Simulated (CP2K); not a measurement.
# C2H8AlFO (SMILES C[O+]([AlH3-])CF) at AM1

What is the vertical electron affinity of C2H8AlFO at AM1? The job is set up through an ASE script.

Program for the calculation: CP2K 2026.2.

1 further run of the same task is left out (set aside as unsound or not needed).

### Step 1. The molecule

C2H8AlFO has 13 atoms, charge 0, and is taken as a singlet. SMILES: `C[O+]([AlH3-])CF`. The shape comes from GFN2-xTB, which is rough for such elements, and wasn't checked as a minimum. This is one conformer, not always the lowest.

Bond lengths: C1–O2 1.420 Å, O2–Al3 1.899 Å, O2–C4 1.375 Å, C4–F5 1.361 Å, C1–H6 1.093 Å, C1–H7 1.088 Å, C1–H8 1.092 Å, Al3–H9 1.572 Å, Al3–H10 1.583 Å, Al3–H11 1.572 Å, C4–H12 1.097 Å, C4–H13 1.100 Å. Some angles: C1–O2–Al3 133.1°, C1–O2–C4 115.3°, Al3–O2–C4 111.6°, O2–C4–F5 110.1°, O2–C1–H6 110.4°, O2–C1–H7 105.8°, O2–C1–H8 110.4°, O2–Al3–H9 94.4°, O2–Al3–H10 96.1°, O2–Al3–H11 99.6°.

### Step 2. Energy and gradient at AM1

molecule.xyz

```xyz
13

C     -1.152660     0.388930     0.955860
O     -0.094410     0.022150     0.082280
Al     1.085430    -1.464790     0.027960
C      0.190480     0.930010    -0.910150
F     -0.870430     1.048490    -1.753650
H     -0.909630     1.316760     1.479710
H     -1.244940    -0.428830     1.668100
H     -2.084050     0.506500     0.398320
H      0.431510    -2.181900     1.264170
H      2.417820    -0.630520     0.214140
H      0.797770    -1.975250    -1.431000
H      1.038140     0.532720    -1.481110
H      0.394970     1.935730    -0.514640
```

calc.py

```python
import numpy as np
from ase.io import read
from ase.calculators.cp2k import CP2K

atoms = read("molecule.xyz")
atoms.set_cell([16.5, 16.1, 15.4])
atoms.center()
inp = """
&FORCE_EVAL
   METHOD Quickstep
   &DFT
      CHARGE 0
      MULTIPLICITY 1
      &QS
         METHOD AM1
         EPS_DEFAULT 1.0E-10
         &SE
            &COULOMB
               CUTOFF [angstrom] 50
               RC_RANGE [angstrom] 0
            &END COULOMB
            &EXCHANGE
               CUTOFF [angstrom] 50
               RC_RANGE [angstrom] 0
            &END EXCHANGE
         &END SE
      &END QS
      &POISSON
         PERIODIC NONE
         POISSON_SOLVER ANALYTIC
      &END POISSON
      &SCF
         SCF_GUESS ATOMIC
         EPS_SCF 1.0E-07
         MAX_SCF 150
         &DIAGONALIZATION
            ALGORITHM STANDARD
         &END DIAGONALIZATION
         &MIXING
            METHOD DIRECT_P_MIXING
            ALPHA 0.4
         &END MIXING
      &END SCF
      &PRINT
         &MOMENTS
            PERIODIC F
            REFERENCE COM
            MAX_MOMENT 1
         &END MOMENTS
         &MO ON
            ENERGIES T
            OCCUPATION_NUMBERS T
            NDIGITS 6
            &EACH
               QS_SCF 0
            &END EACH
            ADD_LAST NUMERIC
         &END MO
         &HIRSHFELD OFF
         &END HIRSHFELD
      &END PRINT
   &END DFT
   &SUBSYS
   &END SUBSYS
&END FORCE_EVAL
"""
calc = CP2K(command="cp2k.psmp -s", label="molecule", inp=inp, basis_set=None, basis_set_file=None, potential_file=None, pseudo_potential=None, xc=None, cutoff=None, max_scf=None, charge=None, uks=False,
            force_eval_method=None, print_level="LOW", poisson_solver=None, stress_tensor=False)
atoms.calc = calc
e = atoms.get_potential_energy()
f = atoms.get_forces()
print(f"energy = {e:.6f} eV")
print("forces (eV/angstrom):")
for s, v in zip(atoms.get_chemical_symbols(), f):
    print(f"{s:2s} {v[0]:10.5f} {v[1]:10.5f} {v[2]:10.5f}")
```

Started as:

```bash
$ OMP_NUM_THREADS=1 python calc.py
```

Log:

```text
energy = -1221.128729 eV
forces (eV/angstrom):
C    -0.23289   -0.17483    0.43333
O     0.07864   -2.10827    0.91904
Al   -0.23667    0.25181    0.29954
C     0.49514    1.94855   -2.06510
F    -1.12883   -0.35288   -0.22490
H     0.41626    0.87221    0.34581
H     0.00380   -1.01195    0.75337
H    -0.76559    0.08745   -0.72401
H     0.80241    0.62652   -1.31216
H    -1.39473   -1.01395   -0.13948
H     0.30139    0.44379    1.55917
H     1.28054   -0.51949   -0.59707
H     0.38053    0.95105    0.75247
```

molecule.out:

```text
CP2K| version string:                                       CP2K version 2026.2
 CP2K| Input file name                                              molecule.inp

[... 16 lines left out ...]
 *** WARNING in qs_kind_types.F:2264 :: Information provided in the input ***
[... 5 lines left out ...]
 *** WARNING in qs_kind_types.F:2264 :: Information provided in the input ***
[... 5 lines left out ...]
 *** WARNING in qs_kind_types.F:2264 :: Information provided in the input ***
[... 78 lines left out ...]
  *** SCF run converged in    21 steps ***
[... 9 lines left out ...]
  Heat of formation [kcal/mol]:                               -86.94037518505411
[... 13 lines left out ...]
 SE_DIPOLE| Moment [a.u.]           0.77997938      -1.53141996      -0.39145381
[... 1 line left out ...]
 SE_DIPOLE| Derivative [a.u.]       0.00000000       0.00000000       0.00000000
[... 27 lines left out ...]
 -------------------------------------------------------------------------------
```

It took 1.4 s on 1 thread of Arm Neoverse N1, shared host; peak memory 0.14 GiB.

### Step 3. The doublet anion, same level

molecule.xyz is that of step 2.

run.py

```python
import numpy as np
from ase.io import read
from ase.calculators.cp2k import CP2K

atoms = read("molecule.xyz")
atoms.set_cell([16.5, 16.1, 15.4])
atoms.center()
inp = """
&FORCE_EVAL
 METHOD Quickstep
 &DFT
  CHARGE -1
  MULTIPLICITY 2
  SPIN_POLARIZED T
  &QS
   METHOD AM1
   EPS_DEFAULT 1.0E-10
   &SE
    &COULOMB
     CUTOFF [angstrom] 50
     RC_RANGE [angstrom] 0
    &END COULOMB
    &EXCHANGE
     CUTOFF [angstrom] 50
     RC_RANGE [angstrom] 0
    &END EXCHANGE
   &END SE
  &END QS
  &POISSON
   PERIODIC NONE
   POISSON_SOLVER ANALYTIC
  &END POISSON
  &SCF
   SCF_GUESS ATOMIC
   EPS_SCF 1.0E-07
   MAX_SCF 150
   &DIAGONALIZATION
    ALGORITHM STANDARD
   &END DIAGONALIZATION
   &MIXING
    METHOD DIRECT_P_MIXING
    ALPHA 0.4
   &END MIXING
  &END SCF
  &PRINT
   &MOMENTS
    PERIODIC F
    REFERENCE COM
    MAX_MOMENT 1
   &END MOMENTS
   &MO ON
    ENERGIES T
    OCCUPATION_NUMBERS T
    NDIGITS 6
    &EACH
     QS_SCF 0
    &END EACH
    ADD_LAST NUMERIC
   &END MO
   &HIRSHFELD OFF
   &END HIRSHFELD
  &END PRINT
 &END DFT
 &SUBSYS
 &END SUBSYS
&END FORCE_EVAL
"""
calculator = CP2K(command="cp2k.psmp -s", label="qs", inp=inp, basis_set=None, basis_set_file=None, potential_file=None, pseudo_potential=None, xc=None, cutoff=None, max_scf=None, charge=None, uks=False,
            force_eval_method=None, print_level="LOW", poisson_solver=None, stress_tensor=False)
atoms.calc = calculator
e = atoms.get_potential_energy()
f = atoms.get_forces()
print(f"energy = {e:.6f} eV")
print("forces (eV/angstrom):")
for s, v in zip(atoms.get_chemical_symbols(), f):
    print(f"{s:2s} {v[0]:10.5f} {v[1]:10.5f} {v[2]:10.5f}")
```

Started as:

```bash
$ OMP_NUM_THREADS=1 python run.py
```

Log:

```text
energy = -1222.331823 eV
forces (eV/angstrom):
C    -0.45651   -0.26987    0.76884
O     0.77063   -2.64467    0.65961
Al   -0.86104    1.12699    0.28789
C     1.15090    1.23384   -1.48488
F    -1.54563   -0.01550   -0.87186
H     0.18808    0.85986    0.43640
H    -0.16573   -0.77888    0.77186
H    -0.81615    0.16181   -0.50924
H     0.97048    0.41748   -1.31395
H    -1.21182   -1.22485   -0.13347
H     0.45566    0.24587    1.56410
H     1.13034   -0.13566   -0.69899
H     0.39080    1.02356    0.52370
```

qs.out:

```text
CP2K| version string:                                       CP2K version 2026.2
 CP2K| Input file name                                                    qs.inp

[... 16 lines left out ...]
 *** WARNING in qs_kind_types.F:2264 :: Information provided in the input ***
[... 5 lines left out ...]
 *** WARNING in qs_kind_types.F:2264 :: Information provided in the input ***
[... 5 lines left out ...]
 *** WARNING in qs_kind_types.F:2264 :: Information provided in the input ***
[... 92 lines left out ...]
  *** SCF run converged in    27 steps ***
[... 9 lines left out ...]
  Heat of formation [kcal/mol]:                              -114.68438729037253
[... 24 lines left out ...]
 SE_DIPOLE| Moment [a.u.]           1.24748284      -2.16329960       0.24831838
[... 1 line left out ...]
 SE_DIPOLE| Derivative [a.u.]       0.00000000       0.00000000       0.00000000
[... 27 lines left out ...]
 -------------------------------------------------------------------------------
```

Wall time 1.5 s (1 thread of Arm Neoverse N1, shared host); peak memory 0.14 GiB.

### Step 4. Results

Level: AM1.

```
                                         quantity            value
                   singlet C2H8AlFO: total energy     -44.87566 Eh
                  singlet C2H8AlFO: dipole moment           4.48 D
                    singlet C2H8AlFO: HOMO energy        -10.11 eV
              singlet C2H8AlFO: heat of formation   -86.9 kcal/mol
                      doublet anion: total energy     -44.91987 Eh
doublet anion: HOMO energy (highest over α and β)         -1.69 eV
                 doublet anion: heat of formation  -114.7 kcal/mol
vertical electron affinity (to the doublet anion)         1.203 eV
```

In words: At fixed nuclei the extra electron is bound by 1.20 eV (28 kcal/mol). A minimal valence basis can't be trusted even for the sign of an electron affinity.
